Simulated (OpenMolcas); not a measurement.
# A workflow on GeSiH3ClO (SMILES Cl[SiH]1[O][GeH2]1)

We compute a single-point energy (HF/ANO-R0), then a single-point energy (CASSCF(2,2)/ANO-R1), then an energy scan (CASPT2(2,2)/ANO-R1), then an energy scan (SC-NEVPT2(2,2)/ANO-R1), then an energy scan (MC-PDFT[tPBE](2,2)/ANO-R1) of GeSiH3ClO. 

Program for the calculation: OpenMolcas 26.06.

### 1 The structure to begin with

GeSiH3ClO has 7 atoms, charge 0, and is taken as a singlet. As SMILES, `Cl[SiH]1[O][GeH2]1`. The coordinates come from a PBE0-D4/def2-TZVP relaxation.

Bond lengths: Cl1–Si2 2.039 Å, Si2–O3 1.633 Å, Si2–Ge4 2.255 Å, O3–Ge4 1.905 Å, Si2–H5 1.478 Å, Ge4–H6 1.535 Å, Ge4–H7 1.534 Å. Some angles: Cl1–Si2–O3 117.0°, Cl1–Si2–Ge4 122.5°, O3–Si2–Ge4 56.0°, Si2–O3–Ge4 78.8°, Si2–Ge4–O3 45.3°, Cl1–Si2–H5 107.1°, O3–Si2–H5 118.0°, Ge4–Si2–H5 126.8°, Si2–Ge4–H6 124.6°, Si2–Ge4–H7 122.6°.

### 2 A single-point energy at HF/ANO-R0 (sfX2C) (run 1)

Contents of mol.xyz:

```xyz
7

Cl     0.946700    -2.488800     0.655700
Si    -0.269300    -1.038200    -0.101800
O      0.399800     0.013200    -1.157400
Ge     0.044800     1.152900     0.326900
H     -1.538000    -1.691900    -0.484400
H     -0.900200     2.274100    -0.128200
H      1.377500     1.710600     0.843500
```

Contents of step1.input:

```
* ClGeH3OSi Hartree-Fock

&gateway
 coord = mol.xyz
 basis = ANO-R0
 group = NoSym

&seward

&scf
 prorbitals = 0

&localisation
 occupied
 freeze
 pipek-mezey

&localisation
 fileorb = $Project.LocOrb
 virtual
 pipek-mezey
```

Run with:

```console
$ export MOLCAS_MEM=1860
$ pymolcas step1.input > step1.log
```

The program printed:

```text
--- Start Module: gateway ---
[...]
--- Stop Module: gateway /rc=_RC_ALL_IS_WELL_ ---
[...]
      Basis functions           44
[...]
       Convergence after  13 Iterations
[...]
::    Total SCF energy                              -2923.6688716247
[...]
      Total spin, S                                     0.0000000000
[...]
      Total electronic charge=   74.000000
      Total            charge=   -0.000000
[...]
      Dipole Moment (debye):
      Origin of the operator (angstrom)=    0.2194   -0.1817    0.1666
                   X= -3.6385E-01               Y= -7.4980E-01               Z=  3.8552E-02           Total=  8.3431E-01
      Quadrupole Moment (debye*angstrom):
[...]
--- Start Module: localisation ---
[...]
--- Stop Module: localisation /rc=_RC_ALL_IS_WELL_ ---
--- Start Module: localisation ---
[...]
--- Stop Module: localisation /rc=_RC_ALL_IS_WELL_ ---
[...]
```

Run time: 11 s. Hardware: 1 thread of AMD EPYC 7R43 (Zen 3), shared host; peak memory 0.42 GiB.

### 3 A single-point energy at CASSCF(2,2)/ANO-R1 (sfX2C, RICD fitting) (run 2)

mol.xyz is that of step 2.

Contents of step2.inp:

```
&GATEWAY
Coord=mol.xyz
Basis=ANO-R0
Group=NoSym
&SEWARD
&RASSCF
FileOrb=$CurrDir/step1.LocOrb
Alter=2
1 29 37
1 38 42
Spin=1
Nactel=2 0 0
Inactive=36
Ras2=2
OrbListing=Nothing
>>> COPY $Project.RunFile RUNFIL1
>>> COPY $Project.RasOrb INPORB
&GATEWAY
Coord=mol.xyz
Basis=ANO-R1
Group=NoSym
RICD
&SEWARD
>>> COPY $Project.RunFile RUNFIL2
&EXPBAS
&RASSCF
FileOrb=$Project.ExpOrb
Spin=1
Nactel=2 0 0
Inactive=36
Ras2=2
OrbListing=Nothing
```

Run with:

```console
$ export MOLCAS_MEM=1860
$ pymolcas step2.inp > step2.log
```

The program printed:

```text
--- Start Module: gateway ---
[...]
--- Stop Module: gateway /rc=_RC_ALL_IS_WELL_ ---
[...]
      Basis functions           44
[...]
      Number of active orbitals                  2
[...]
      Spin quantum number                      0.0
[...]
      Active orbitals                            2
[...]
      Number of CSFs                             3
[...]
      Number of root(s) required                 1
[...]
      Convergence after 12 iterations
[...]
      printout of CI-coefficients larger than  0.05 for root  1
      energy=   -2923.675391
      conf/sym  11     Coeff  Weight
             1  20   0.99619 0.99239
             3  02  -0.08721 0.00761
      Natural orbitals and occupation numbers for root  1
      sym 1:   1.984788   0.015212
      ************************************************************************************************************************
      *                                                    Final results                                                     *
[...]
::    RASSCF root number  1 Total energy:  -2923.67539146
[...]
      Basis functions          104
[...]
--- Start Module: expbas ---
[...]
--- Stop Module: expbas /rc=_RC_ALL_IS_WELL_ ---
--- Start Module: rasscf ---
[...]
      Convergence after 14 iterations
[...]
      Natural orbitals and occupation numbers for root  1
      sym 1:   1.981130   0.018870
      ************************************************************************************************************************
      *                                                    Final results                                                     *
[...]
::    RASSCF root number  1 Total energy:  -2924.36841040
[...]
      Total electronic charge=   74.000000
      Total            charge=   -0.000000
[...]
      Dipole Moment (debye):
      Origin of the operator (angstrom)=    0.2194   -0.1817    0.1666
                   X= -1.6039E+00               Y=  1.1117E+00               Z=  1.7095E+00           Total=  2.5944E+00
      Quadrupole Moment (debye*angstrom):
[...]
--- Stop Module: rasscf /rc=_RC_ALL_IS_WELL_ ---
[...]
```

It took 38 s on 1 thread of AMD EPYC 7R43 (Zen 3), shared host; peak memory 0.41 GiB.

### 4 The energy along one coordinate at CASPT2(2,2)/ANO-R1 (sfX2C, RICD fitting, ipea shift 0.25 Eh, pt2 variant SS) (run 3)

Contents of step3.input:

```
>>> COPY $CurrDir/step2.RasOrb $Project.RasOrb
>>> ForEach K in (1, 2, 3, 4, 5, 6, 7, 8, 9)

&GATEWAY
 Coord=$CurrDir/point$K.xyz
 Basis=ANO-R1
 Group=NoSym
 RICD

&SEWARD

&RASSCF
 FileOrb=$Project.RasOrb
 Spin=1
 Nactel=2 0 0
 Inactive=36
 Ras2=2
 OrbListing=Nothing

&CASPT2
 Imaginary=0.2
 Frozen=20
>>> EndDo
```

Run with:

```console
$ export MOLCAS_MEM=1860
$ pymolcas step3.input > step3.log
```

The program printed:

```text
[...]
      Basis functions          104
[...]
      Number of active orbitals                  2
[...]
      Spin quantum number                      0.0
[...]
      Active orbitals                            2
[...]
      Number of CSFs                             3
[...]
      Number of root(s) required                 1
[...]
      Convergence after 12 iterations
[...]
      printout of CI-coefficients larger than  0.05 for root  1
      energy=   -2924.358606
      conf/sym  11     Coeff  Weight
             1  20   0.99672 0.99346
             3  02  -0.08090 0.00654
      Natural orbitals and occupation numbers for root  1
      sym 1:   1.986911   0.013089
      ************************************************************************************************************************
      *                                                    Final results                                                     *
[...]
::    RASSCF root number  1 Total energy:  -2924.35860567
[...]
      E2 (Variational):          -0.8911010029
[...]
::    CASPT2 Root  1     Total energy:  -2925.24970667
[...]
      Convergence after 11 iterations
[...]
      Natural orbitals and occupation numbers for root  1
      sym 1:   1.981110   0.018890
      ************************************************************************************************************************
      *                                                    Final results                                                     *
[...]
      Convergence after 11 iterations
[...]
      Natural orbitals and occupation numbers for root  1
      sym 1:   1.793286   0.206714
      ************************************************************************************************************************
      *                                                    Final results                                                     *
[...]
      Convergence after 11 iterations
[...]
      Natural orbitals and occupation numbers for root  1
      sym 1:   1.588990   0.411010
      ************************************************************************************************************************
      *                                                    Final results                                                     *
[...]
      Convergence after 11 iterations
[...]
      Natural orbitals and occupation numbers for root  1
      sym 1:   1.316326   0.683674
      ************************************************************************************************************************
      *                                                    Final results                                                     *
[...]
::    RASSCF root number  1 Total energy:  -2924.23686206
[...]
::    CASPT2 Root  1     Total energy:  -2925.12352898
[...]
      Convergence after 11 iterations
[...]
      Natural orbitals and occupation numbers for root  1
      sym 1:   1.104431   0.895569
      ************************************************************************************************************************
      *                                                    Final results                                                     *
[...]
::    RASSCF root number  1 Total energy:  -2924.23328260
[...]
      Dipole Moment (debye):
      Origin of the operator (angstrom)=    2.7406    1.1173    0.9269
                   X= -1.2422E+00               Y=  1.3534E+00               Z=  1.7305E+00           Total=  2.5238E+00
      Quadrupole Moment (debye*angstrom):
[...]
      E2 (Variational):          -0.8860127033
      Total energy:           -2925.1192953001
[...]
      Reference weight:           0.81134
[...]
::    CASPT2 Root  1     Total energy:  -2925.11929530
[...]
```

Run time: 4.1 min. Hardware: 1 thread of AMD EPYC 7R43 (Zen 3), shared host; peak memory 0.16 GiB.

The scan, from its lowest point:

| H5–Si2 (Å) | energy (kJ/mol) |
| --- | --- |
| 1.330 | 24.0 |
| 1.478 | 0.0 |
| 1.625 | 15.7 |
| 1.847 | 72.5 |
| 2.143 | 161.3 |
| 2.512 | 252.9 |
| 2.955 | 319.6 |
| 3.546 | 355.2 |
| 4.433 | 366.4 |

### 5 An energy scan at SC-NEVPT2(2,2)/ANO-R1 (sfX2C, RICD fitting, pt2 variant SC-NEVPT2) (run 4)

Contents of step4.inp:

```
>>> COPY $CurrDir/step2.RasOrb $Project.RasOrb
>>> ForEach K in (1, 2, 3, 4, 5, 6, 7, 8, 9)

&gateway
  coord=$CurrDir/point$K.xyz
  basis=ANO-R1
  group=NoSym
  ricd

&seward

&rasscf
  fileorb=$Project.RasOrb
  spin=1
  nactel=2 0 0
  inactive=36
  ras2=2
  orblisting=Nothing

&caspt2
  sc-nevpt2
  frozen=20
>>> EndDo
```

Run with:

```console
$ export MOLCAS_MEM=1860
$ pymolcas step4.inp > step4.log
```

The program printed:

```text
--- Start Module: gateway ---
[...]
--- Stop Module: gateway /rc=_RC_ALL_IS_WELL_ ---
[...]
      Basis functions          104
[...]
      Number of active orbitals                  2
[...]
      Spin quantum number                      0.0
[...]
      Active orbitals                            2
[...]
      Number of CSFs                             3
[...]
      Number of root(s) required                 1
[...]
      Convergence after 12 iterations
[...]
      printout of CI-coefficients larger than  0.05 for root  1
      energy=   -2924.358606
      conf/sym  11     Coeff  Weight
             1  20   0.99672 0.99346
             3  02  -0.08090 0.00654
      Natural orbitals and occupation numbers for root  1
      sym 1:   1.986911   0.013089
      ************************************************************************************************************************
      *                                                    Final results                                                     *
[...]
::    RASSCF root number  1 Total energy:  -2924.35860567
[...]
      E2 (Variational):          -0.8826301241
[...]
::    SC-NEVPT2 Root  1     Total energy:  -2925.24121158
[...]
      Convergence after 11 iterations
[...]
      Natural orbitals and occupation numbers for root  1
      sym 1:   1.981110   0.018890
      ************************************************************************************************************************
      *                                                    Final results                                                     *
[...]
      Convergence after 11 iterations
[...]
      Natural orbitals and occupation numbers for root  1
      sym 1:   1.793286   0.206714
      ************************************************************************************************************************
      *                                                    Final results                                                     *
[...]
      Convergence after 11 iterations
[...]
      Natural orbitals and occupation numbers for root  1
      sym 1:   1.588990   0.411010
      ************************************************************************************************************************
      *                                                    Final results                                                     *
[...]
      Convergence after 11 iterations
[...]
      Natural orbitals and occupation numbers for root  1
      sym 1:   1.316326   0.683674
      ************************************************************************************************************************
      *                                                    Final results                                                     *
[...]
::    RASSCF root number  1 Total energy:  -2924.23686206
[...]
::    SC-NEVPT2 Root  1     Total energy:  -2925.12110302
[...]
--- Start Module: rasscf ---
[...]
      Convergence after 11 iterations
[...]
      Natural orbitals and occupation numbers for root  1
      sym 1:   1.104431   0.895569
      ************************************************************************************************************************
      *                                                    Final results                                                     *
[...]
::    RASSCF root number  1 Total energy:  -2924.23328260
[...]
      Total electronic charge=   74.000000
      Total            charge=   -0.000000
[...]
--- Stop Module: rasscf /rc=_RC_ALL_IS_WELL_ ---
[...]
      E2 (Variational):          -0.8840160554
      Total energy:           -2925.1172986522
[...]
      Reference weight:           0.80983
[...]
::    SC-NEVPT2 Root  1     Total energy:  -2925.11729865
[...]
```

Run time: 3.8 min. Hardware: 1 thread of AMD EPYC 7R43 (Zen 3), shared host; peak memory 0.16 GiB.

The scan, from its lowest point:

| H5–Si2 (Å) | energy (kJ/mol) |
| --- | --- |
| 1.330 | 26.4 |
| 1.478 | 0.0 |
| 1.625 | 13.8 |
| 1.847 | 68.2 |
| 2.143 | 154.8 |
| 2.512 | 244.3 |
| 2.955 | 308.7 |
| 3.546 | 341.8 |
| 4.433 | 351.8 |

### 6 The energy along one coordinate at MC-PDFT[tPBE](2,2)/ANO-R1 (sfX2C, RICD fitting) (run 5)

Contents of step5.input:

```
>>> COPY $CurrDir/step2.RasOrb $Project.RasOrb
>>> ForEach K in (1, 2, 3, 4, 5, 6, 7, 8, 9)

&gateway
  coord=$CurrDir/point$K.xyz
  basis=ANO-R1
  group=NoSym
  ricd

&seward

&rasscf
  fileorb=$Project.RasOrb
  spin=1
  nactel=2 0 0
  inactive=36
  ras2=2
  orblisting=Nothing

&mcpdft
  ksdft=T:PBE
>>> EndDo
```

Run with:

```console
$ export MOLCAS_MEM=1860
$ pymolcas step5.input > step5.log
```

The program printed:

```text
--- Start Module: gateway ---
[...]
--- Stop Module: gateway /rc=_RC_ALL_IS_WELL_ ---
[...]
      Basis functions          104
[...]
      Number of active orbitals                  2
[...]
      Spin quantum number                      0.0
[...]
      Active orbitals                            2
[...]
      Number of CSFs                             3
[...]
      Number of root(s) required                 1
[...]
      Convergence after 12 iterations
[...]
      printout of CI-coefficients larger than  0.05 for root  1
      energy=   -2924.358606
      conf/sym  11     Coeff  Weight
             1  20   0.99672 0.99346
             3  02  -0.08090 0.00654
      Natural orbitals and occupation numbers for root  1
      sym 1:   1.986911   0.013089
      ************************************************************************************************************************
      *                                                    Final results                                                     *
[...]
::    RASSCF root number  1 Total energy:  -2924.35860567
[...]
::    MCPDFT root number  1 Total energy:  -2927.00125711
[...]
      Convergence after 11 iterations
[...]
      Natural orbitals and occupation numbers for root  1
      sym 1:   1.981110   0.018890
      ************************************************************************************************************************
      *                                                    Final results                                                     *
[...]
      Convergence after 11 iterations
[...]
      Natural orbitals and occupation numbers for root  1
      sym 1:   1.793286   0.206714
      ************************************************************************************************************************
      *                                                    Final results                                                     *
[...]
      Convergence after 11 iterations
[...]
      Natural orbitals and occupation numbers for root  1
      sym 1:   1.588990   0.411010
      ************************************************************************************************************************
      *                                                    Final results                                                     *
[...]
      Convergence after 11 iterations
[...]
      Natural orbitals and occupation numbers for root  1
      sym 1:   1.316326   0.683674
      ************************************************************************************************************************
      *                                                    Final results                                                     *
[...]
::    RASSCF root number  1 Total energy:  -2924.23686206
[...]
::    MCPDFT root number  1 Total energy:  -2926.87377254
[...]
      Convergence after 11 iterations
[...]
      Natural orbitals and occupation numbers for root  1
      sym 1:   1.104431   0.895569
      ************************************************************************************************************************
      *                                                    Final results                                                     *
[...]
::    RASSCF root number  1 Total energy:  -2924.23328260
[...]
      Total electronic charge=   74.000000
      Total            charge=   -0.000000
[...]
      Dipole Moment (debye):
      Origin of the operator (angstrom)=    2.7406    1.1173    0.9269
                   X= -1.2422E+00               Y=  1.3534E+00               Z=  1.7305E+00           Total=  2.5238E+00
      Quadrupole Moment (debye*angstrom):
[...]
::    MCPDFT root number  1 Total energy:  -2926.87047827
[...]
```

It took 3.5 min on 1 thread of AMD EPYC 7R43 (Zen 3), shared host; peak memory 0.16 GiB.

The scan, from its lowest point:

| H5–Si2 (Å) | energy (kJ/mol) |
| --- | --- |
| 1.330 | 26.7 |
| 1.478 | 0.0 |
| 1.625 | 13.2 |
| 1.847 | 67.0 |
| 2.143 | 154.9 |
| 2.512 | 250.1 |
| 2.955 | 323.3 |
| 3.546 | 361.4 |
| 4.433 | 370.0 |

### 7 Results

| quantity | value |
| --- | --- |
| run 1, HF/ANO-R0: total energy | -2923.66887 Eh |
| run 1, HF/ANO-R0: dipole moment | 0.83 D |
| run 1, HF/ANO-R0: HOMO energy | -10.11 eV |
| run 1, HF/ANO-R0: LUMO energy | 0.35 eV |
| run 1, HF/ANO-R0: HOMO–LUMO gap | 10.46 eV |
| run 2, CASSCF(2,2)/ANO-R1: total energy | -2924.36841 Eh |
| run 2, CASSCF(2,2)/ANO-R1: dipole moment (CASSCF density) | 2.59 D |
| run 3, CASPT2(2,2)/ANO-R1: lowest energy of the scan | -2925.25884 Eh |
| run 4, SC-NEVPT2(2,2)/ANO-R1: lowest energy of the scan | -2925.25128 Eh |
| run 5, MC-PDFT[tPBE](2,2)/ANO-R1: lowest energy of the scan | -2927.01141 Eh |

**Reading.** Mulliken charges (run 1, HF/ANO-R0) run from -0.38 on O3 to +0.54 on Si2.
